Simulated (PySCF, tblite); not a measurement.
# C3H2F6O: protonation, NMR shifts, part 2 of 3

tblite 0.8.0 and PySCF 2.14.0. Atoms count from 0. Earlier steps stand in the parts before.

## 7. Geometry optimisation with GFN2-xTB

This step treats C₃H₃F₆O+, `[OH2+]C(C(F)(F)F)C(F)(F)F`.

What the job is given:

```
{"job": {"kind": "relax", "xc": "GFN2-xTB", "basis": "xTB"}, "charge": 1, "multiplicity": 1}
O     -1.222600     0.248100     1.011400
C     -0.469000    -0.012400    -0.114500
C      0.233500     1.280200    -0.495900
F     -0.706800     2.170600    -0.926700
F      0.883000     1.830500     0.514900
F      1.050700     1.075600    -1.517100
C      0.536400    -1.141300     0.197000
F      1.134500    -1.581300    -0.892800
F     -0.139600    -2.175400     0.746000
F      1.464000    -0.792800     1.078300
H     -1.708500    -0.554900     1.267200
H     -1.047100    -0.359100    -0.974900
H     -0.556900     0.361000     1.732500
```

The program printed:

```text
step      E/eV     max force
  0   -1084.72345    2.461
  1   -1084.90090    0.884
  2   -1084.96205    0.655
  3   -1085.00511    0.567
  4   -1085.03228    0.366
  5   -1085.04724    0.259
  6   -1085.05659    0.179
  7   -1085.06139    0.245
  8   -1085.06515    0.220
  9   -1085.06807    0.120
 10   -1085.06965    0.090
 11   -1085.07036    0.091
 12   -1085.07100    0.091
 13   -1085.07196    0.089
 14   -1085.07326    0.112
 15   -1085.07468    0.122
 16   -1085.07596    0.109
 17   -1085.07720    0.097
 18   -1085.07860    0.106
 19   -1085.08005    0.110
 20   -1085.08126    0.107
 21   -1085.08231    0.097
 22   -1085.08337    0.080
 23   -1085.08442    0.099
 24   -1085.08519    0.073
 25   -1085.08565    0.057
 26   -1085.08605    0.053
 27   -1085.08657    0.068
 28   -1085.08723    0.083
 29   -1085.08797    0.078
 30   -1085.08880    0.086
 31   -1085.08988    0.093
 32   -1085.09108    0.127
 33   -1085.09197    0.128
 34   -1085.09298    0.083
 35   -1085.09352    0.050
 36   -1085.09386    0.051
 37   -1085.09426    0.052
 38   -1085.09455    0.040
 39   -1085.09477    0.043
 40   -1085.09498    0.045
 41   -1085.09517    0.036
 42   -1085.09532    0.031
 43   -1085.09546    0.042
 44   -1085.09568    0.059
 45   -1085.09610    0.077
 46   -1085.09685    0.110
 47   -1085.09770    0.106
 48   -1085.09822    0.057
 49   -1085.09864    0.060
 50   -1085.09896    0.055
 51   -1085.09933    0.049
 52   -1085.09979    0.050
 53   -1085.10021    0.057
 54   -1085.10057    0.052
 55   -1085.10080    0.041
 56   -1085.10100    0.032
 57   -1085.10124    0.040
 58   -1085.10150    0.056
 59   -1085.10171    0.050
 60   -1085.10188    0.043
 61   -1085.10206    0.036
 62   -1085.10229    0.032
 63   -1085.10245    0.031
 64   -1085.10256    0.030
 65   -1085.10265    0.027
 66   -1085.10277    0.028
 67   -1085.10286    0.023
 68   -1085.10290    0.014
 69   -1085.10292    0.013
 70   -1085.10294    0.010
 71   -1085.10297    0.015
 72   -1085.10300    0.017
 73   -1085.10302    0.016
 74   -1085.10305    0.015
 75   -1085.10309    0.018
 76   -1085.10315    0.025
 77   -1085.10323    0.029
 78   -1085.10331    0.025
 79   -1085.10335    0.019
 80   -1085.10337    0.014
 81   -1085.10340    0.012
 82   -1085.10342    0.011
 83   -1085.10344    0.012
 84   -1085.10346    0.012
 85   -1085.10348    0.011
 86   -1085.10351    0.017
 87   -1085.10356    0.020
 88   -1085.10362    0.023
 89   -1085.10367    0.017
 90   -1085.10370    0.012
 91   -1085.10371    0.007
```

Relaxation path: (not every step is listed)

```csv
step,energy from step 0 (eV),largest force (eV/Å)
0,0.0000,2.4612
1,-0.1775,0.8838
2,-0.2386,0.6548
3,-0.2817,0.5668
4,-0.3088,0.3658
5,-0.3238,0.2590
6,-0.3331,0.1786
7,-0.3379,0.2451
8,-0.3417,0.2198
15,-0.3512,0.1217
22,-0.3599,0.0795
29,-0.3645,0.0781
36,-0.3704,0.0506
43,-0.3720,0.0416
50,-0.3755,0.0549
57,-0.3778,0.0402
64,-0.3791,0.0297
71,-0.3795,0.0146
78,-0.3799,0.0252
85,-0.3800,0.0110
86,-0.3801,0.0168
87,-0.3801,0.0200
88,-0.3802,0.0226
89,-0.3802,0.0170
90,-0.3802,0.0121
91,-0.3803,0.0066
```

Close pairs (by a distance rule), those that changed most:

| bond | before (Å) | after (Å) | change (Å) |
| --- | --- | --- | --- |
| O0–C1 | 1.380 | 1.452 | +0.072 |
| C1–C2 | 1.520 | 1.572 | +0.052 |
| C2–F3 | 1.365 | 1.316 | -0.049 |
| C1–C6 | 1.543 | 1.569 | +0.026 |
| O0–H10 | 0.973 | 0.995 | +0.022 |
| C2–F4 | 1.322 | 1.341 | +0.019 |
| C2–F5 | 1.324 | 1.308 | -0.016 |
| C6–F7 | 1.319 | 1.305 | -0.014 |

The final coordinates are the input of the step that follows.

## 8. Harmonic vibrations with GFN2-xTB

What the job is given:

```
{"job": {"kind": "ir", "xc": "GFN2-xTB", "basis": "xTB"}, "charge": 1, "multiplicity": 1}
O     -1.251567     0.168942     1.052614
C     -0.461770    -0.048936    -0.145629
C      0.252590     1.305821    -0.500431
F     -0.590289     2.121518    -1.097637
F      0.620566     1.863522     0.661786
F      1.305489     1.109408    -1.251736
C      0.563208    -1.213601     0.090283
F      0.988387    -1.722835    -1.033035
F     -0.105407    -2.146041     0.791428
F      1.574581    -0.809789     0.840064
H     -1.526954    -0.692499     1.466775
H     -1.147429    -0.327439    -0.962691
H     -0.769763     0.740709     1.713525
```

The program printed:

```text
mode    cm-1     km/mol
  1      42.8      0.92
  2      54.2     12.42
  3     118.7      8.74
  4     187.7     26.42
  5     223.8     17.51
  6     253.3     75.11
  7     286.8     11.47
  8     307.3      6.50
  9     317.2     12.66
 10     406.5     42.88
 11     451.6     26.27
 12     466.3     10.31
 13     488.8      7.83
 14     546.8      2.30
 15     605.8     51.81
 16     660.1      8.50
 17     795.7     21.17
 18     833.4     54.27
 19     940.2    396.95
 20     974.2     52.70
 21    1019.0     35.55
 22    1026.0    404.27
 23    1071.3     55.84
 24    1097.4     64.99
 25    1119.0    183.56
 26    1157.9    201.50
 27    1184.1    384.34
 28    1226.4    149.12
 29    1241.8    314.76
 30    1370.1    178.34
 31    2917.5     42.36
 32    3010.4    298.97
 33    3058.5    211.52
ZPE 176.212  H(298)-E 205.007  G(298)-E 84.214 kJ/mol  S 405.14 J/(mol K)
```

The strongest bands and the atoms that carry them (share of the mass-weighted mode):

| cm⁻¹ | km/mol | atoms |
| --- | --- | --- |
| 940 | 396.9 | H10 31 %, H12 30 %, O0 16 % |
| 1026 | 404.3 | C6 47 %, F8 16 %, C2 10 % |
| 1119 | 183.6 | C6 51 %, C2 16 %, F9 13 % |
| 1158 | 201.5 | C6 33 %, H11 32 %, F7 14 % |
| 1184 | 384.3 | C2 58 %, C6 15 %, F5 15 % |
| 1242 | 314.8 | H11 39 %, C6 29 %, C1 10 % |
| 3010 | 299.0 | H12 88 % |
| 3058 | 211.5 | H10 89 % |

## 9. Geometry optimisation at PBE0-D3(BJ)/def2-SVP

This step treats C3H3F6O+, `[OH2+]C(C(F)(F)F)C(F)(F)F`.

The job, as its differences from that of step 8:

```diff
@@ -1,2 +1,2 @@
-{"job": {"kind": "ir", "xc": "GFN2-xTB", "basis": "xTB"}, "charge": 1, "multiplicity": 1}
+{"job": {"xc": "PBE0", "basis": "def2-SVP", "d3": "d3bj", "grid": 1, "kind": "geom"}, "charge": 1, "multiplicity": 1}
 O     -1.251567     0.168942     1.052614
```

The program printed:

```text
step   0  E = -788.72387543  max force = 0.026793
step   1  E = -788.72537957  max force = 0.016129
step   2  E = -788.72633848  max force = 0.004418
step   3  E = -788.72652251  max force = 0.003179
step   4  E = -788.72660081  max force = 0.001515
step   5  E = -788.72664046  max force = 0.001049
step   6  E = -788.72665949  max force = 0.000827
step   7  E = -788.72666561  max force = 0.000674
step   8  E = -788.72666956  max force = 0.000459
step   9  E = -788.72667195  max force = 0.000447
optimisation converged
```

It took 1.8 min on 1 thread of Arm Neoverse V2, shared host; peak memory 0.64 GiB.

The steps of the relaxation:

```csv
step,energy from step 0 (eV),largest force component (eV/Å)
0,0.0000,1.3778
1,-0.0409,0.8294
2,-0.0670,0.2272
3,-0.0720,0.1635
4,-0.0742,0.0779
5,-0.0752,0.0539
6,-0.0758,0.0425
7,-0.0759,0.0347
8,-0.0760,0.0236
9,-0.0761,0.0230
```

Distances of close pairs at the start and the end, largest changes first:

```csv
bond,before (Å),after (Å),change (Å)
C1–C6,1.569,1.540,-0.029
C1–C2,1.572,1.544,-0.028
O0–C1,1.452,1.473,+0.022
O0–H12,0.998,0.988,-0.010
O0–H10,0.995,0.985,-0.009
C2–F3,1.316,1.311,-0.005
C6–F9,1.322,1.318,-0.004
C1–H11,1.102,1.099,-0.003
```

The final coordinates are the input of the step that follows.

```
                         at the end point                value
  point group (found at 0.08 Å tolerance)                   C1
rotational constants (GHz, main isotopes)  2.084, 1.065, 0.931
```

## 10. Harmonic vibrations (C3H3F6O+): PBE0-D3(BJ)/def2-SVP

What the job is given:

```
{"job": {"xc": "PBE0", "basis": "def2-SVP", "d3": "d3bj", "grid": 2, "kind": "hessian"}, "charge": 1, "multiplicity": 1}
O     -1.045762    -0.568826     1.051901
C     -0.335548    -0.206269    -0.187005
C     -0.518114     1.320444    -0.329577
F     -1.715775     1.595150    -0.786620
F     -0.396853     1.846665     0.900593
F      0.403380     1.803192    -1.118674
C      1.116975    -0.700582    -0.052262
F      1.696805    -0.707983    -1.219368
F      1.041282    -1.948465     0.435294
F      1.788937     0.038841     0.807954
H     -0.836730    -1.481270     1.359452
H     -0.847270    -0.738705    -1.000916
H     -0.904043     0.098426     1.767034
```

The program printed:

```text
coarse grid: 12720 points
cycle   1  E = -788.3256975704  dE =  2.289e+00  |g| = 1.289e+00  |ddm| = 3.810e+00
cycle   2  E = -788.0089394587  dE =  3.168e-01  |g| = 1.946e+00  |ddm| = 2.428e+00
cycle   3  E = -788.6210261031  dE = -6.121e-01  |g| = 7.744e-02  |ddm| = 1.477e+00
cycle   4  E = -788.6218683160  dE = -8.422e-04  |g| = 3.380e-02  |ddm| = 9.130e-02
cycle   5  E = -788.6220799978  dE = -2.117e-04  |g| = 9.346e-03  |ddm| = 3.570e-02
cycle   6  E = -788.6220958839  dE = -1.589e-05  |g| = 2.338e-03  |ddm| = 9.094e-03
cycle   7  E = -788.6220967385  dE = -8.546e-07  |g| = 6.348e-04  |ddm| = 2.348e-03
final grid: 130576 points
cycle   8  E = -788.7266966372  dE = -4.551e-05  |g| = 8.038e-03  |ddm| = 2.400e-02
cycle   9  E = -788.7266861050  dE =  1.053e-05  |g| = 1.131e-02  |ddm| = 1.365e-02
cycle  10  E = -788.7267087602  dE = -2.266e-05  |g| = 4.230e-04  |ddm| = 7.634e-03
cycle  11  E = -788.7267087894  dE = -2.918e-08  |g| = 1.672e-04  |ddm| = 5.184e-04
cycle  12  E = -788.7267087938  dE = -4.420e-09  |g| = 5.819e-05  |ddm| = 1.682e-04
cycle  13  E = -788.7267087944  dE = -5.471e-10  |g| = 1.374e-05  |ddm| = 5.513e-05
cycle  14  E = -788.7267087944  dE = -2.865e-11  |g| = 3.604e-06  |ddm| = 1.269e-05
converged SCF energy = -788.7267087944

mode    cm-1
  1      53.9
  2      79.8
  3     142.8
  4     213.9
  5     253.4
  6     303.8
  7     326.6
  8     341.5
  9     358.1
 10     454.6
 11     520.3
 12     545.9
 13     566.4
 14     610.4
 15     685.1
 16     743.2
 17     769.3
 18     854.0
 19     929.4
 20     984.8
 21    1088.9
 22    1172.8
 23    1244.5
 24    1266.3
 25    1306.6
 26    1326.7
 27    1373.9
 28    1414.7
 29    1422.8
 30    1606.0
 31    3174.5
 32    3533.7
 33    3620.8
ZPE 199.115  H(298)-E 225.761  G(298)-E 109.160 kJ/mol  S 391.08 J/(mol K)
```

Wall time 10 min (1 thread of Arm Neoverse V2, shared host); peak memory 2.2 GiB.

Zero-point energy 199.12 kJ/mol (xTB gave 176.21).

## 11. Single point (C3H3F6O+): wB97X-D3(BJ)/def2-TZVP

Geometry: PBE0-D3(BJ)/def2-SVP.

The job, as its differences from that of step 10:

```diff
@@ -1,2 +1,2 @@
-{"job": {"xc": "PBE0", "basis": "def2-SVP", "d3": "d3bj", "grid": 2, "kind": "hessian"}, "charge": 1, "multiplicity": 1}
+{"job": {"kind": "sp", "xc": "wB97X", "basis": "def2-TZVP", "d3": "d3bj", "grid": 2}, "charge": 1, "multiplicity": 1}
 O     -1.045762    -0.568826     1.051901
```

The program printed:

```text
coarse grid: 12720 points
cycle   1  E = -790.1231335522  dE =  2.680e+00  |g| = 1.471e+00  |ddm| = 2.990e+00
cycle   2  E = -790.1053354584  dE =  1.780e-02  |g| = 1.693e+00  |ddm| = 2.031e+00
cycle   3  E = -790.5127528290  dE = -4.074e-01  |g| = 9.470e-02  |ddm| = 8.559e-01
cycle   4  E = -790.5140995430  dE = -1.347e-03  |g| = 3.023e-02  |ddm| = 7.579e-02
cycle   5  E = -790.5142726929  dE = -1.731e-04  |g| = 6.400e-03  |ddm| = 3.242e-02
cycle   6  E = -790.5142808980  dE = -8.205e-06  |g| = 3.215e-03  |ddm| = 7.019e-03
cycle   7  E = -790.5142825810  dE = -1.683e-06  |g| = 8.980e-04  |ddm| = 2.502e-03
final grid: 130576 points
cycle   8  E = -790.5258436220  dE = -1.358e-04  |g| = 1.106e-02  |ddm| = 3.340e-02
cycle   9  E = -790.5258442855  dE = -6.635e-07  |g| = 1.051e-02  |ddm| = 8.936e-03
cycle  10  E = -790.5258578767  dE = -1.359e-05  |g| = 8.002e-04  |ddm| = 4.268e-03
cycle  11  E = -790.5258579837  dE = -1.071e-07  |g| = 2.240e-04  |ddm| = 7.189e-04
cycle  12  E = -790.5258579945  dE = -1.080e-08  |g| = 5.596e-05  |ddm| = 2.400e-04
cycle  13  E = -790.5258579951  dE = -6.019e-10  |g| = 2.622e-05  |ddm| = 5.032e-05
converged SCF energy = -790.5258579951
```

Wall time 35 s (1 thread of Arm Neoverse V2, shared host); peak memory 1.4 GiB.

## 12. Single point (C₃H₂F₆O): wB97X-D3(BJ)/def2-TZVP in tetrahydrofuran

Geometry: PBE0-D3(BJ)/def2-SVP.

What the job is given:

```
{"job": {"kind": "sp", "xc": "wB97X", "basis": "def2-TZVP", "d3": "d3bj", "grid": 2, "solvent": "tetrahydrofuran"}, "charge": 0, "multiplicity": 1}
O     -1.238816     0.254231     1.016666
C     -0.458233    -0.021063    -0.091439
C      0.216042     1.287778    -0.499098
F     -0.704318     2.155998    -0.906124
F      0.886200     1.834374     0.503529
F      1.061697     1.077325    -1.508302
C      0.535967    -1.147128     0.207957
F      1.123081    -1.590319    -0.897786
F     -0.148592    -2.168566     0.747247
F      1.473377    -0.790143     1.073009
H     -1.701582    -0.550960     1.274028
H     -1.038651    -0.352362    -0.974767
```

The program printed:

```text
final grid: 125200 points
cycle   1  E = -790.2665715959  dE = -7.537e-04  |g| = 1.825e-02  |ddm| = 1.473e-01
cycle   2  E = -790.2666188801  dE = -4.728e-05  |g| = 1.552e-02  |ddm| = 3.027e-02
cycle   3  E = -790.2666544144  dE = -3.553e-05  |g| = 2.830e-03  |ddm| = 9.481e-03
cycle   4  E = -790.2666567543  dE = -2.340e-06  |g| = 7.597e-04  |ddm| = 5.468e-03
cycle   5  E = -790.2666570224  dE = -2.681e-07  |g| = 2.209e-04  |ddm| = 2.493e-03
cycle   6  E = -790.2666570326  dE = -1.013e-08  |g| = 6.886e-05  |ddm| = 3.265e-04
cycle   7  E = -790.2666570338  dE = -1.218e-09  |g| = 2.864e-05  |ddm| = 1.531e-04
converged SCF energy = -790.2666570338
```

Wall time 27 s (1 thread of Arm Neoverse V2, shared host); peak memory 1.7 GiB.

## 13. Single point (C3H3F6O+): wB97X-D3(BJ)/def2-TZVP in tetrahydrofuran

Geometry: PBE0-D3(BJ)/def2-SVP.

What the job is given:

```
{"job": {"kind": "sp", "xc": "wB97X", "basis": "def2-TZVP", "d3": "d3bj", "grid": 2, "solvent": "tetrahydrofuran"}, "charge": 1, "multiplicity": 1}
O     -1.045762    -0.568826     1.051901
C     -0.335548    -0.206269    -0.187005
C     -0.518114     1.320444    -0.329577
F     -1.715775     1.595150    -0.786620
F     -0.396853     1.846665     0.900593
F      0.403380     1.803192    -1.118674
C      1.116975    -0.700582    -0.052262
F      1.696805    -0.707983    -1.219368
F      1.041282    -1.948465     0.435294
F      1.788937     0.038841     0.807954
H     -0.836730    -1.481270     1.359452
H     -0.847270    -0.738705    -1.000916
H     -0.904043     0.098426     1.767034
```

The program printed:

```text
final grid: 130576 points
cycle   1  E = -790.6262745980  dE = -2.602e-03  |g| = 3.255e-02  |ddm| = 3.130e-01
cycle   2  E = -790.6264118747  dE = -1.373e-04  |g| = 2.870e-02  |ddm| = 4.764e-02
cycle   3  E = -790.6265251146  dE = -1.132e-04  |g| = 4.392e-03  |ddm| = 1.559e-02
cycle   4  E = -790.6265308523  dE = -5.738e-06  |g| = 1.124e-03  |ddm| = 7.956e-03
cycle   5  E = -790.6265313141  dE = -4.618e-07  |g| = 4.197e-04  |ddm| = 2.541e-03
cycle   6  E = -790.6265313461  dE = -3.204e-08  |g| = 1.074e-04  |ddm| = 3.827e-04
cycle   7  E = -790.6265313485  dE = -2.391e-09  |g| = 3.882e-05  |ddm| = 1.872e-04
converged SCF energy = -790.6265313485
```

Run time: 28 s. Hardware: 1 thread of Arm Neoverse V2, shared host; peak memory 1.6 GiB.

## 14. Single point (C3H2F6O): wB97X-D3(BJ)/def2-TZVP in diethylether

Geometry: PBE0-D3(BJ)/def2-SVP.

What the job is given:

```
{"job": {"kind": "sp", "xc": "wB97X", "basis": "def2-TZVP", "d3": "d3bj", "grid": 2, "solvent": "diethylether"}, "charge": 0, "multiplicity": 1}
O     -1.238816     0.254231     1.016666
C     -0.458233    -0.021063    -0.091439
C      0.216042     1.287778    -0.499098
F     -0.704318     2.155998    -0.906124
F      0.886200     1.834374     0.503529
F      1.061697     1.077325    -1.508302
C      0.535967    -1.147128     0.207957
F      1.123081    -1.590319    -0.897786
F     -0.148592    -2.168566     0.747247
F      1.473377    -0.790143     1.073009
H     -1.701582    -0.550960     1.274028
H     -1.038651    -0.352362    -0.974767
```

The program printed:

```text
final grid: 125200 points
cycle   1  E = -790.2651955629  dE = -5.119e-04  |g| = 1.537e-02  |ddm| = 1.225e-01
cycle   2  E = -790.2652256435  dE = -3.008e-05  |g| = 1.322e-02  |ddm| = 2.393e-02
cycle   3  E = -790.2652512550  dE = -2.561e-05  |g| = 2.301e-03  |ddm| = 7.954e-03
cycle   4  E = -790.2652526833  dE = -1.428e-06  |g| = 6.129e-04  |ddm| = 4.036e-03
cycle   5  E = -790.2652528573  dE = -1.739e-07  |g| = 1.861e-04  |ddm| = 1.990e-03
cycle   6  E = -790.2652528644  dE = -7.131e-09  |g| = 5.735e-05  |ddm| = 2.760e-04
converged SCF energy = -790.2652528644
```

Wall time 24 s (1 thread of Arm Neoverse V2, shared host); peak memory 1.6 GiB.

[end of part 2 of 3]
